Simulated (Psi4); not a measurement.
# MP2/def2-SVP run of AlGeH4Cl (SMILES [Cl][AlH][GeH3])

Aim: the energy change on altering one bond length of AlGeH4Cl at MP2/def2-SVP, from 2 runs. 

The results are computed with Psi4 1.11.

2 further runs of the same task are left out: 2 set aside as unsound or not needed.

### Step 1. Starting point

The species is AlGeH4Cl (7 atoms), meant as a singlet with charge 0. As SMILES, `[Cl][AlH][GeH3]`. The shape is that of a PBE0-D4/def2-TZVP optimisation.

Bond lengths: Cl1–Al2 2.102 Å, Al2–Ge3 2.467 Å, Al2–H4 1.580 Å, Ge3–H5 1.540 Å, Ge3–H6 1.540 Å, Ge3–H7 1.540 Å. Angles: Cl1–Al2–Ge3 116.8°, Cl1–Al2–H4 116.5°, Ge3–Al2–H4 126.7°, Al2–Ge3–H5 111.0°, Al2–Ge3–H6 111.0°, Al2–Ge3–H7 112.3°, H5–Ge3–H6 107.2°, H5–Ge3–H7 107.6°, H6–Ge3–H7 107.6°.

### Step 2. The energy at MP2/def2-SVP

calc.in reads:

```
memory 2.2 GB

molecule geom {
  0 1
  Cl    -2.499300    -1.527200    -0.126900
  Al    -0.425400    -1.314700     0.144500
  Ge     0.501100     0.959800    -0.093300
  H      0.379500    -2.632000     0.480000
  H      0.225700     1.522500    -1.499900
  H     -0.144000     1.926400     0.916800
  H      2.023700     0.997300     0.133100
  symmetry c1
  no_reorient
  no_com
}

set puream true
set e_convergence 1e-09
set d_convergence 1e-08
set scf_type pk
set num_frozen_docc 19
set mp2_type conv

energy('mp2/def2-SVP')
```

Launch:

```bash
$ psi4 calc.in calc.out -n 1
```

calc.out:

```text
[...]
  Running in c1 symmetry.
[...]
  Nuclear repulsion =  276.638620203239896
[...]
  Multiplicity = 1
[...]
  Nalpha       = 33
  Nbeta        = 33
[...]
    Number of basis functions: 88
[...]
   @RHF iter   1: -2777.46837077742566   -3.17729e+00   2.42828e-02 ADIIS/DIIS
[...]
   @RHF iter  11: -2778.69438536077087   -4.54747e-12   4.26981e-09 DIIS
[...]
    Orbital Energies [Eh]
    ---------------------
    Doubly Occupied:
       1A   -405.192723     2A   -104.777121     3A    -58.496314
       4A    -52.121314     5A    -46.222425     6A    -46.222221
       7A    -46.222195     8A    -10.541142     9A     -8.015328
      10A     -8.013571    11A     -8.013326    12A     -7.176793
      13A     -5.154692    14A     -5.154591    15A     -5.154370
      16A     -4.930470    17A     -3.248773    18A     -3.247050
      19A     -3.245196    20A     -1.628295    21A     -1.628237
      22A     -1.626159    23A     -1.624590    24A     -1.624558
      25A     -1.072989    26A     -0.729684    27A     -0.571820
      28A     -0.490860    29A     -0.474373    30A     -0.467394
      31A     -0.464652    32A     -0.464464    33A     -0.379692
[...]
  @RHF Final Energy: -2778.69438536077087
   => Energetics <=
    Nuclear Repulsion Energy =            276.6386202032398955
    One-Electron Energy =               -4421.8712460974857095
    Two-Electron Energy =                1366.5382405334746636
    Total Energy =                      -2778.6943853607708661
[...]
 Multipole Moments:
 ------------------------------------------------------------------------------------
     Multipole            Electronic (a.u.)      Nuclear  (a.u.)        Total (a.u.)
 ------------------------------------------------------------------------------------
 L = 1.  Multiply by 2.5417464519 to convert [e a0] to [Debye]
 Dipole X            :         56.2392110          -55.7435192            0.4956918
 Dipole Y            :         19.8701922          -19.8906903           -0.0204981
 Dipole Z            :          6.1891486           -6.1121302            0.0770185
 Magnitude           :                                                    0.5020582
[...]
	SCS-MP2 Total Energy (a.u.)        : -2779.11424800337318
	SOS-MP2 Total Energy (a.u.)        : -2779.07736719866261
	SCSN-MP2 Total Energy (a.u.)       : -2778.88911600964184
[...]
	SOS-PI-MP2 Total Energy (a.u.)     : -2779.14119750497775
[...]
	MP2 Total Energy (a.u.)            : -2779.12417930647825
[...]
```

Run time: 6.9 s. Hardware: 1 thread of Intel Xeon Platinum 8259CL at 2.50GHz (Skylake/Cascade Lake), shared host; peak memory 0.44 GiB.

### Step 3. The distorted shape at the same level

input.dat reads:

```
memory 2200 MB

molecule geom {
  Cl    -2.638288    -1.868407    -0.091227
  Al    -0.564388    -1.655907     0.180173
  Ge     0.501100     0.959800    -0.093300
  H      0.240512    -2.973207     0.515673
  H      0.225700     1.522500    -1.499900
  H     -0.144000     1.926400     0.916800
  H      2.023700     0.997300     0.133100
  symmetry c1
}

set {
  basis def2-SVP
  puream true
  e_convergence 1e-09
  d_convergence 1e-08
  scf_type pk
  num_frozen_docc 19
  mp2_type conv
}

energy('mp2')
```

Launch:

```bash
$ psi4 -n 1 input.dat output.dat
```

output.dat:

```text
[...]
  Running in c1 symmetry.
[...]
  Nuclear repulsion =  257.866592709693634
[...]
  Multiplicity = 1
[...]
  Nalpha       = 33
  Nbeta        = 33
[...]
    Number of basis functions: 88
[...]
   @RHF iter   1: -2777.40223734270512   -3.31464e+00   2.43547e-02 ADIIS/DIIS
[...]
   @RHF iter  11: -2778.68152081999051   -5.45697e-12   4.37728e-09 DIIS
[...]
    Orbital Energies [Eh]
    ---------------------
    Doubly Occupied:
       1A   -405.197283     2A   -104.780259     3A    -58.512833
       4A    -52.124649     5A    -46.226116     6A    -46.225550
       7A    -46.225531     8A    -10.544226     9A     -8.018415
      10A     -8.016615    11A     -8.016367    12A     -7.180047
      13A     -5.157873    14A     -5.157759    15A     -5.157692
      16A     -4.942999    17A     -3.261666    18A     -3.259833
      19A     -3.257672    20A     -1.631476    21A     -1.631459
      22A     -1.629578    23A     -1.627858    24A     -1.627823
      25A     -1.075446    26A     -0.716276    27A     -0.573324
      28A     -0.490348    29A     -0.471038    30A     -0.467294
      31A     -0.466413    32A     -0.464020    33A     -0.352855
[...]
  @RHF Final Energy: -2778.68152081999051
   => Energetics <=
    Nuclear Repulsion Energy =            257.8665927096936343
    One-Electron Energy =               -4384.1190339172408130
    Two-Electron Energy =                1347.5709203875569528
    Total Energy =                      -2778.6815208199905101
[...]
 Multipole Moments:
 ------------------------------------------------------------------------------------
     Multipole            Electronic (a.u.)      Nuclear  (a.u.)        Total (a.u.)
 ------------------------------------------------------------------------------------
 L = 1.  Multiply by 2.5417464519 to convert [e a0] to [Debye]
 Dipole X            :          3.6495007           -3.1932353            0.4562654
 Dipole Y            :          6.2521467           -6.3761359           -0.1239892
 Dipole Z            :         -0.4889640            0.5772143            0.0882503
 Magnitude           :                                                    0.4809777
[...]
	SCS-MP2 Total Energy (a.u.)        : -2779.09993995423383
	SOS-MP2 Total Energy (a.u.)        : -2779.09534891937574
	SCSN-MP2 Total Energy (a.u.)       : -2778.87383935825164
[...]
	SOS-PI-MP2 Total Energy (a.u.)     : -2779.12718185009771
[...]
	MP2 Total Energy (a.u.)            : -2779.10912202394911
[...]
```

Wall time 6.6 s (1 thread of Intel Xeon Platinum 8259CL at 2.50GHz (Skylake/Cascade Lake), shared host); peak memory 0.44 GiB.

### Step 4. Outcome

Level: MP2/def2-SVP, 19 core orbitals frozen.

```
                                                           quantity           value
                                          first shape: total energy  -2779.12418 Eh
                   first shape: HOMO energy (Hartree–Fock orbitals)       -10.33 eV
                   first shape: LUMO energy (Hartree–Fock orbitals)         0.87 eV
                 first shape: HOMO–LUMO gap (Hartree–Fock orbitals)        11.21 eV
          first shape: correlation energy (19 core orbitals frozen)      -429.8 mEh
                                      distorted shape: total energy  -2779.10912 Eh
               distorted shape: HOMO energy (Hartree–Fock orbitals)        -9.60 eV
               distorted shape: LUMO energy (Hartree–Fock orbitals)         0.89 eV
             distorted shape: HOMO–LUMO gap (Hartree–Fock orbitals)        10.49 eV
      distorted shape: correlation energy (19 core orbitals frozen)      -427.6 mEh
energy change with the Al2–Ge3 bond stretched from 2.467 to 2.838 Å        0.410 eV
```

In words: With the Al2–Ge3 bond stretched from 2.467 to 2.838 Å the energy rises by 0.41 eV (39.5 kJ/mol). The first shape isn't relaxed at this level, so the change isn't measured from a minimum.
